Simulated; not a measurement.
# TbBr: from a guess to a relaxed structure, part 4 of 4

The task: take a trial cell of TbBr to zero force and stress.

DFT PBE, scalar-relativistic, plane waves, PAW; 4f electrons in the core of a trivalent norm-conserving potential. Earlier steps stand in the parts before.

### Step 5. Full relaxation

The end of the coarse run is made exact in the group found at a tolerance of 0.06 Å and reduced to its primitive cell.

input.yaml

```yaml
crystal:
  lattice:
    - [2.5045661434, -6.1865295787, 0.0]
    - [2.5045661434, 6.1865295787, 0.0]
    - [0.0, 0.0, 3.4901631854]
  atoms:
    - { symbol: Tb, position: [0.372938147, 0.627061853, 0.25] }
    - { symbol: Tb, position: [0.627061853, 0.372938147, 0.75] }
    - { symbol: Br, position: [0.1330853714, 0.8669146286, 0.25] }
    - { symbol: Br, position: [0.8669146286, 0.1330853714, 0.75] }
basis:
  ecutwfc: 690
kpoints:
  mp_grid: { grid: [10, 10, 14] }
hamiltonian:
  xc: pbe
  pseudopotentials:
    kind: paw
    paw: { Tb: "pseudopotentials/pbe/nc/lanthanide_3plus/Tb.nc.paw" }
scf:
  occupations: { method: gaussian, width: 0.1 }
output:
  forces: true
  stress: true
  eigenvalues: true
  write_density: true
  write_potential: true
  elf: true
  volumetric_format: npy
relax:
  adjacent_minimum: "off"
  f_tol: 0.01
  max_steps: 80
  cell: { stress_tol: 0.05 }
```

Launch:

```bash
$ dft run input.yaml --threads 1 --pin off --max-ram 2560MiB --backend cpu --events-out ev --progress --plain --runs-dir out
```

The program printed:

```text
Warning: RAYON_NUM_THREADS=1 ignored (pool sized by the plan → 1); use --threads N
Tb: read from a norm-conserving record beside PAW files; such a site has no one-centre terms, and under a hybrid no exact exchange with its core (scaled_semilocal), whatever hamiltonian.pseudopotentials.frozen_core_exchange says
Engine: dft, x86_64-unknown-linux-gnu
Pseudopotentials: kind: paw
Pseudopotential: Tb, nc, valence charge 11, recommended cutoff 680.284656 eV (normal), <dir>
Pseudopotential: Br, paw, valence charge 7, recommended cutoff 420 eV (normal), Br.paw
Functional definition: PBE
  parameter kappa = 0.804
  parameter beta = 0.06672455060314922
  exchange = pbe_x(kappa = kappa, mu = beta*pi^2/3)
  correlation = pbe_c(beta = beta)
Crystal: 4 atoms, lattice volume = 108.157 Å³
Basis set: ecut = 690 eV, 4463 PW (Γ), exchange–correlation on 120×120×60 points (8 copies of the dense FFT grid, shifted against one another)
Bands: 22, of which v1, the nominal top of the filled ones, is band 18 counted from 1 (17 counted from 0)
Symmetry: 8 space group operations
Space group: Cmcm (ITA 63), of the structure as read, at distance tolerance 4.8e-5 Å
k-points: 248 of 1400
Non-local potential: Tb, projectors of the file, l = 0: 2, l = 1: 2, l = 2: 2, l = 3: 1
Non-local potential: Br, projectors of the file, l = 0: 2, l = 1: 2, l = 2: 2
PAW form: soft (Blöchl's): semilocal exchange-correlation on the pseudo side does not see the compensation charge
PAW one-centre angular grid: Br, 110 points (default); XC on 64 Gauss nodes
Initial density: superposition of atomic densities (chi_scale 0.1, normalization cell)
Initial wavefunctions: pseudopotential atomic-orbital guess
Functional: x = pbe(κ = 0.804, μ = 0.2195149727645171), c = pbe(β = 0.06672455060314922)
SCF iter   1: F=—  HF=-7891.292136 eV  |F-HF|=—  |Δ(HF+E_count)|=         —  Δρ=2.41e-2  dr2=1.68e0  ethr=3.10e-3  ⟨swp⟩=6.8  Hψ=25535  notcnv=0
preconditioner: auto → Kerker (q_TF=auto, 2.271 Å⁻¹)  [metal: Δε(μ)=0.004 eV  Ē_g=5.542 eV  σ=0.100 eV  W_gap=0.02  n_scr=26 (ndim 8)  ℏωp=14.3 eV  f_vac=0.000  D(μ)=2.05/eV (n_scr^D=8)]
SCF iter   2: F=—  HF=-7891.069773 eV  |F-HF|=—  |Δ(HF+E_count)|=   2.22e-1  Δρ=1.59e-2  dr2=8.10e-1  ethr=3.10e-3  ⟨swp⟩=1.2  Hψ=7521  notcnv=0
SCF iter   3: F=—  HF=-7890.864111 eV  |F-HF|=—  |Δ(HF+E_count)|=   2.06e-1  Δρ=2.94e-3  dr2=1.38e-2  ethr=2.25e-3  ⟨swp⟩=3.5  Hψ=10233  notcnv=0
SCF iter   4: F=—  HF=-7890.864484 eV  |F-HF|=—  |Δ(HF+E_count)|=   3.73e-4  Δρ=8.65e-4  dr2=2.70e-3  ethr=3.82e-5  ⟨swp⟩=3.5  Hψ=12677  notcnv=0
SCF iter   5: F=—  HF=-7890.864066 eV  |F-HF|=—  |Δ(HF+E_count)|=   4.18e-4  Δρ=2.24e-4  dr2=9.41e-5  ethr=7.50e-6  ⟨swp⟩=2.9  Hψ=7979  notcnv=0
SCF iter   6: F=—  HF=-7890.864078 eV  |F-HF|=—  |Δ(HF+E_count)|=   1.22e-5  Δρ=7.17e-5  dr2=1.50e-5  ethr=2.61e-7  ⟨swp⟩=2.8  Hψ=8977  notcnv=0
SCF iter   7: F=—  HF=-7890.864079 eV  |F-HF|=—  |Δ(HF+E_count)|=   3.10e-7  Δρ=1.94e-5  dr2=7.58e-7  ethr=4.15e-8  ⟨swp⟩=2.7  Hψ=8081  notcnv=0
SCF iter   8: F=-7890.864079 eV  HF=-7890.864079 eV  |F-HF|=3.27e-9  |Δ(HF+E_count)|=   4.31e-8  Δρ=5.54e-6  dr2=4.89e-8  ethr=2.78e-10  ⟨swp⟩=16.4  Hψ=52074  notcnv=0
SCF 1 converged in 8 iterations: F = -7890.864079 eV  dr2 = 4.89e-8
relax step   1: F+E_penalty+E_count = -7890.86407874 eV  Δ(F+E_penalty+E_count) = +0.000e0 eV  max|allowed force component| = 3.770e-2 eV/Å  Δτ_max = 0.0000 Å  P = +0.152 GPa  Ω = 108.157 Å³  (8 SCF iters, dr2 threshold 1.00e-7 eV, accepted)
Crystal: 4 atoms, lattice volume = 108.901 Å³
Basis set: ecut = 690 eV, 4491 PW (Γ), exchange–correlation on 120×120×60 points (8 copies of the dense FFT grid, shifted against one another)
Initial density: handed on by an earlier stage of this run
Initial wavefunctions: those handed on with the density
iter 1 solved again at ethr=1.14e-5 eV; its pass at ethr=3.10e-3 eV (dr2=4.09e-3 eV) is discarded
SCF iter   1: F=—  HF=-7890.864984 eV  |F-HF|=—  |Δ(HF+E_count)|=         —  Δρ=1.02e-3  dr2=4.00e-3  ethr=1.14e-5  ⟨swp⟩=2.2  Hψ=36010  notcnv=0
preconditioner: auto → Kerker (q_TF=auto, 2.269 Å⁻¹)  [metal: Δε(μ)=0.010 eV  Ē_g=5.804 eV  σ=0.100 eV  W_gap=0.06  n_scr=26 (ndim 8)  ℏωp=14.2 eV  f_vac=0.000  D(μ)=2.44/eV (n_scr^D=12)]
SCF iter   2: F=—  HF=-7890.864508 eV  |F-HF|=—  |Δ(HF+E_count)|=   4.76e-4  Δρ=6.18e-4  dr2=1.72e-3  ethr=1.11e-5  ⟨swp⟩=1.4  Hψ=5650  notcnv=0
SCF iter   3: F=—  HF=-7890.864159 eV  |F-HF|=—  |Δ(HF+E_count)|=   3.49e-4  Δρ=9.66e-5  dr2=9.53e-6  ethr=4.79e-6  ⟨swp⟩=2.5  Hψ=7890  notcnv=0
SCF iter   4: F=—  HF=-7890.864165 eV  |F-HF|=—  |Δ(HF+E_count)|=   5.78e-6  Δρ=2.56e-5  dr2=1.79e-6  ethr=2.65e-8  ⟨swp⟩=3.4  Hψ=10734  notcnv=0
SCF iter   5: F=-7890.864165 eV  HF=-7890.864165 eV  |F-HF|=4.67e-9  |Δ(HF+E_count)|=   1.92e-7  Δρ=7.07e-6  dr2=7.15e-8  ethr=3.03e-10  ⟨swp⟩=14.1  Hψ=53514  notcnv=0
SCF 2 converged in 5 iterations: F = -7890.864165 eV  dr2 = 7.15e-8
relax step   2: F+E_penalty+E_count = -7890.86416459 eV  Δ(F+E_penalty+E_count) = -8.585e-5 eV  max|allowed force component| = 2.370e-2 eV/Å  Δτ_max = 0.0148 Å  P = -0.155 GPa  Ω = 108.901 Å³  energy of the carried Pulay correction = -2.228e-5 eV  (5 SCF iters, dr2 threshold 1.09e-7 eV, accepted)
Crystal: 4 atoms, lattice volume = 108.520 Å³
Basis set: ecut = 690 eV, 4483 PW (Γ), exchange–correlation on 120×120×60 points (8 copies of the dense FFT grid, shifted against one another)
iter 1 solved again at ethr=1.37e-6 eV; its pass at ethr=3.10e-3 eV (dr2=4.93e-4 eV) is discarded
SCF iter   1: F=—  HF=-7890.864772 eV  |F-HF|=—  |Δ(HF+E_count)|=         —  Δρ=3.63e-4  dr2=4.87e-4  ethr=1.37e-6  ⟨swp⟩=3.5  Hψ=38622  notcnv=0
preconditioner: auto → Kerker (q_TF=auto, 2.270 Å⁻¹)  [metal: Δε(μ)=0.013 eV  Ē_g=5.796 eV  σ=0.100 eV  W_gap=0.07  n_scr=26 (ndim 8)  ℏωp=14.3 eV  f_vac=0.000  D(μ)=2.43/eV (n_scr^D=12)]
SCF iter   2: F=—  HF=-7890.864714 eV  |F-HF|=—  |Δ(HF+E_count)|=   5.78e-5  Δρ=2.21e-4  dr2=2.07e-4  ethr=1.35e-6  ⟨swp⟩=1.1  Hψ=5479  notcnv=0
SCF iter   3: F=—  HF=-7890.864673 eV  |F-HF|=—  |Δ(HF+E_count)|=   4.11e-5  Δρ=3.33e-5  dr2=1.21e-6  ethr=5.75e-7  ⟨swp⟩=2.2  Hψ=7531  notcnv=0
SCF iter   4: F=—  HF=-7890.864678 eV  |F-HF|=—  |Δ(HF+E_count)|=   4.69e-6  Δρ=8.60e-6  dr2=1.36e-7  ethr=3.90e-10  ⟨swp⟩=17.4  Hψ=55405  notcnv=0
SCF iter   5: F=-7890.864678 eV  HF=-7890.864678 eV  |F-HF|=4.24e-9  |Δ(HF+E_count)|=   7.96e-9  Δρ=2.51e-6  dr2=1.26e-8  ethr=3.76e-10  ⟨swp⟩=10.7  Hψ=43001  notcnv=0
SCF 3 converged in 5 iterations: F = -7890.864678 eV  dr2 = 1.26e-8
relax step   3: F+E_penalty+E_count = -7890.86467804 eV  Δ(F+E_penalty+E_count) = -5.134e-4 eV  max|allowed force component| = 3.036e-3 eV/Å  Δτ_max = 0.0055 Å  P = -0.027 GPa  Ω = 108.520 Å³  energy of the carried Pulay correction = -1.091e-5 eV  (5 SCF iters, dr2 threshold 1.40e-7 eV, accepted)
Initial wavefunctions: pseudopotential atomic-orbital guess (no wavefunctions were taken with the density)
iter 1 solved again at ethr=9.85e-7 eV; its pass at ethr=3.10e-3 eV (dr2=3.55e-4 eV) is discarded
SCF iter   1: F=—  HF=-7890.864683 eV  |F-HF|=—  |Δ(HF+E_count)|=         —  Δρ=4.70e-6  dr2=1.92e-8  ethr=9.85e-7  ⟨swp⟩=4.2  Hψ=44735  notcnv=0
eigensolver tolerance schedule: the retry pair's looser diagonalisation over-reported the residual by 18500.98 of it (diagonalisation noise at an unbounded share of the residual, at the tolerance the schedule requests for it); recorded, not acted on — ethr = c·dr2/N_el stays at c = 1.0e-1
preconditioner: auto → Kerker (q_TF=auto, 2.270 Å⁻¹)  [metal: Δε(μ)=0.012 eV  Ē_g=5.799 eV  σ=0.100 eV  W_gap=0.07  n_scr=26 (ndim 8)  ℏωp=14.3 eV  f_vac=0.000  D(μ)=2.43/eV (n_scr^D=12)]
SCF iter   2: F=—  HF=-7890.864691 eV  |F-HF|=—  |Δ(HF+E_count)|=   7.24e-6  Δρ=2.29e-6  dr2=7.65e-9  ethr=5.32e-11  ⟨swp⟩=5.7  Hψ=18030  notcnv=0
SCF iter   3: F=—  HF=-7890.864691 eV  |F-HF|=—  |Δ(HF+E_count)|=  1.26e-10  Δρ=1.40e-6  dr2=3.77e-9  ethr=2.12e-11  ⟨swp⟩=1.2  Hψ=5509  notcnv=0
SCF iter   4: F=—  HF=-7890.864691 eV  |F-HF|=—  |Δ(HF+E_count)|=  3.09e-11  Δρ=4.01e-7  dr2=1.78e-10  ethr=1.05e-11  ⟨swp⟩=2.3  Hψ=8038  notcnv=0
SCF iter   5: F=-7890.864691 eV  HF=-7890.864691 eV  |F-HF|=0.00e0  |Δ(HF+E_count)|=  1.36e-11  Δρ=8.17e-8  dr2=6.53e-12  ethr=1.00e-12  ⟨swp⟩=10.2  Hψ=34348  notcnv=0
SCF 4 converged in 5 iterations: F = -7890.864691 eV  dr2 = 6.53e-12
relax step   4: F+E_penalty+E_count = -7890.86469056 eV  Δ(F+E_penalty+E_count) = -1.252e-5 eV  max|allowed force component| = 3.086e-3 eV/Å  Δτ_max = 0.0000 Å  P = -0.026 GPa  Ω = 108.520 Å³  stress off target by 4.22e-2 GPa  SCF on the basis re-selected at this cell (its energy is not comparable with the rows above)  (5 SCF iters)
basis re-selected at this cell: Δ(F+E_penalty+E_count) = -1.252e-5 eV, ΔP = +0.001 GPa vs the last step (what re-selecting the basis moved, of the pressure what is left beyond the Pulay correction that the steps carried, after the strain that the cell walked since its last selection, with what the two solves' SCF thresholds leave and, on support functions, any second-order correction that the steps lacked; it is no measure of the basis error at this ecutwfc). This SCF's stress stands 4.22e-2 GPa from its target on what of the cell is left free (relax.cell.stress_tol is 5.00e-2 GPa) and its largest allowed force component is 3.09e-3 eV/Å (relax.f_tol is 1.00e-2 eV/Å): within both
SCF converged after 5 iterations
Free energy (F): -7890.864691 eV
Harris-Foulkes:  -7890.864691 eV  (|F-HF|=0.00e0)
Internal energy: -7890.852534 eV  (E = F + TS)
E sigma→0 (E₀):  -7890.858612 eV
Entropy (-TS):   -0.012156 eV (-3.039 meV/atom)
Fermi energy:    10.572782 eV
--- Per-component energies (eV) ---
  E_band       = -235.906673
  E_kinetic    = 830.526162
  E_local      = -1443.066901  (includes V_loc(G=0)·N_el)
  E_nonlocal   = 203.663135
  E_hartree    = 399.867575
  E_xc         = -1116.491755
  E_vxc        = -603.270014  (∫ρ·V_xc dr)
  E_paw        = -4493.622178  (= ΣΔE_a)
  E_vpaw       = -23.494174  (= ΣTr[D̂ρ^β])
  E_aug_tail   = -0.000000  (compensation charges beyond the density's cutoff)
  E_ewald      = -2271.728572
  E_smearing   = -0.012156  (= −TS)
  E_closure    = 0.000000  (closes the sum)
  Σ components = -7890.864691   (vs F -7890.864691, Δ=0.00e0)
--- Forces (eV/Å), atoms counted from 1 ---
  atom   1  Tb     0.00000000     0.00308597     0.00000000
  atom   2  Tb     0.00000000    -0.00308597     0.00000000
  atom   3  Br     0.00000000    -0.00001536     0.00000000
  atom   4  Br     0.00000000     0.00001536     0.00000000
  max |Σ_I F_I| component: 8.67e-19 eV/Å
--- Stress (GPa, compression-positive) ---
       -0.032313       0.000000       0.000000
        0.000000      -0.042224       0.000000
        0.000000       0.000000      -0.004923
  P = ⅓ Tr σ = -0.0265 GPa (-0.265 kbar)
--- Band table (eV; the first three rows and the last of 248) ---
  k-point 0: bands = ["-36.3276", "-36.3081", "-13.2553", "-13.2487", "-13.1427", "-12.8461", "-12.7470", "-12.6858", "-7.3914", "-7.0567", "3.7339", "4.4743", "4.7306", "5.6671", "6.1690", "6.5571", "8.0771", "8.8086", "10.7534", "11.2679", "11.4384", "11.5437"]
  k-point 1: bands = ["-36.3260", "-36.3070", "-13.2518", "-13.2454", "-13.1367", "-12.8481", "-12.7709", "-12.7126", "-7.3631", "-7.0358", "3.7659", "4.4469", "4.6941", "5.6644", "5.9294", "6.2836", "8.2108", "8.9789", "10.8537", "11.2903", "11.4766", "11.7571"]
  k-point 2: bands = ["-36.3216", "-36.3041", "-13.2420", "-13.2360", "-13.1192", "-12.8618", "-12.8292", "-12.7866", "-7.2827", "-6.9773", "3.8601", "4.3706", "4.5924", "5.3376", "5.6536", "5.6745", "8.5535", "9.4431", "11.0721", "11.3647", "11.5896", "11.6751"]
  k-point 247: bands = ["-36.2912", "-36.2912", "-13.2467", "-13.2467", "-13.1822", "-13.1822", "-12.9027", "-12.9027", "-6.6864", "-6.6864", "2.9687", "2.9687", "4.0109", "4.0109", "5.0919", "5.0919", "10.6831", "10.6831", "11.7091", "11.7091", "12.0735", "12.0735"]
--- Relaxed structure (3 steps of the walk, 3 accepted, 1 SCFs on fresh bases) ---
  F+E_penalty+E_count = -7890.86469056 eV   max|allowed force component| = 3.086e-3 eV/Å   (the final SCF, on the basis selected at the relaxed cell)
  cell:  # Å, volume = 108.5203 Å³
    - [2.504314496657136, -6.199065418829687, 0.0]
    - [2.504314496657136, 6.199065418829687, 0.0]
    - [0.0, 0.0, 3.4951521370245726]
  atoms:
    - { symbol: Tb, position: [0.3721429961436151, 0.6278570038563849, 0.24999999999999997] }
    - { symbol: Tb, position: [0.6278570038563849, 0.3721429961436151, 0.7499999999999999] }
    - { symbol: Br, position: [0.13321026127471214, 0.8667897387252879, 0.24999999999999997] }
    - { symbol: Br, position: [0.8667897387252879, 0.13321026127471214, 0.7499999999999999] }
```

Wall time 14 min (1 thread of AMD EPYC (Zen 3), shared host); peak memory 1.2 GiB.

Step by step:

| step | E - E(step 1) (eV/cell) | largest force component (eV/Å) | pressure (GPa) | volume (Å³) |
| --- | --- | --- | --- | --- |
| 1 | 0.0000 | 0.0377 | 0.15 | 108.16 |
| 2 | -0.0001 | 0.0237 | -0.16 | 108.90 |
| 3 | -0.0006 | 0.0030 | -0.03 | 108.52 |
| 4 | -0.0006 | 0.0031 | -0.03 | 108.52 |

Step 1 is the start. Step 4 repeats the geometry before it on a plane-wave basis chosen anew for that cell, so its energy need not be comparable with the rows above.

Lengths and angles in the start's conventional setting:

|  | before | after | change |
| --- | --- | --- | --- |
| a (Å) | 5.009 | 5.009 | 0.0 % |
| b (Å) | 12.373 | 12.398 | +0.2 % |
| c (Å) | 3.490 | 3.495 | +0.1 % |
| volume (Å³/atom) | 27.04 | 27.13 | +0.3 % |
| shortest distance (Å) | 2.968 | 2.962 | -0.2 % |
| space group (0.01 Å) | Cmcm | Cmcm | same |

Forces and stress were held to the start's 8 operations: a distortion of lower symmetry was not tested.

The maps below are laid out on this run's own conventional cell (a, b, c = 5.009, 12.398, 3.495 Å).

Density in a lattice plane of the grid's cell (edges 12.40 and 3.50 Å, at 0.000 of the third edge), which holds Tb and Br.

Values in e/Å³, 6 rows by 12 columns:
```
0.06 1.11 1.04 0.20 2.66 2.47 0.13 0.16 0.13 0.06 0.12 0.09
0.06 1.11 1.04 0.20 2.66 2.47 0.13 0.16 0.13 0.06 0.12 0.09
0.05 0.48 0.65 0.11 0.68 0.57 0.13 0.57 0.68 0.11 0.65 0.48
0.06 0.09 0.12 0.06 0.13 0.16 0.13 2.47 2.66 0.20 1.04 1.11
0.06 0.09 0.12 0.06 0.13 0.16 0.13 2.47 2.66 0.20 1.04 1.11
0.05 0.48 0.65 0.11 0.68 0.57 0.13 0.57 0.68 0.11 0.65 0.48
```
Columns run along the first of these edges and rows up along the second, over one cell in 12 and 6 even steps from the bottom left corner. Atoms in the plane (fractional): Tb at (0.63, 0.25), Tb at (0.37, 0.75), Br at (0.87, 0.25), Br at (0.13, 0.75).

ELF in the same plane.

Values, 6 rows by 12 columns:
```
0.08 0.78 0.43 0.24 0.80 0.84 0.37 0.42 0.26 0.12 0.23 0.21
0.08 0.78 0.43 0.24 0.80 0.84 0.37 0.42 0.26 0.12 0.23 0.21
0.04 0.84 0.85 0.16 0.63 0.50 0.47 0.50 0.63 0.16 0.85 0.84
0.08 0.21 0.23 0.12 0.26 0.42 0.37 0.84 0.80 0.24 0.43 0.78
0.08 0.21 0.23 0.12 0.26 0.42 0.37 0.84 0.80 0.24 0.43 0.78
0.04 0.84 0.85 0.16 0.63 0.50 0.47 0.50 0.63 0.16 0.85 0.84
```
Columns run along the first of these edges and rows up along the second, over one cell in 12 and 6 even steps from the bottom left corner. Atoms in the plane (fractional): Tb at (0.63, 0.25), Tb at (0.37, 0.75), Br at (0.87, 0.25), Br at (0.13, 0.75).

Both are smooth fields of the valence electrons: close to the nuclei they are not physical.

Maxima of ELF outside the ion cores: 0.89 in the shell around Br, 0.9 Å from Br; 0.75 between the atoms, 1.9 Å from Tb.

### Step 6. Summary of results

What follows sums up all 4 parts. Changes of volume or cell count from the first structure of part 1.

| quantity | value |
| --- | --- |
| symmetry at the end (tolerance 0.05 Å) | space group Cmcm (No. 63) |
| conventional cell | a = 5.009 Å, b = 12.398 Å, c = 3.495 Å, α = 90.00°, β = 90.00°, γ = 90.00° |
| volume | 27.13 Å³/atom |
| energy over the elements | -0.90 eV/atom |
| gap on the mesh | none (metal) |

**Reading.** The space group Cmcm (No. 63) is kept, and the volume per atom shrinks by 7.1 % from the first guess. It lies below the elements, which doesn't yet make it stable: competing phases were not computed in this session. No finished test with a distortion of lower symmetry is shown, so the end may be a saddle point. The runs treat Tb without spin-orbit coupling. The lanthanide's 4f electrons sit in the core of its potential, so it is trivalent by construction and shows no f bands or moments.

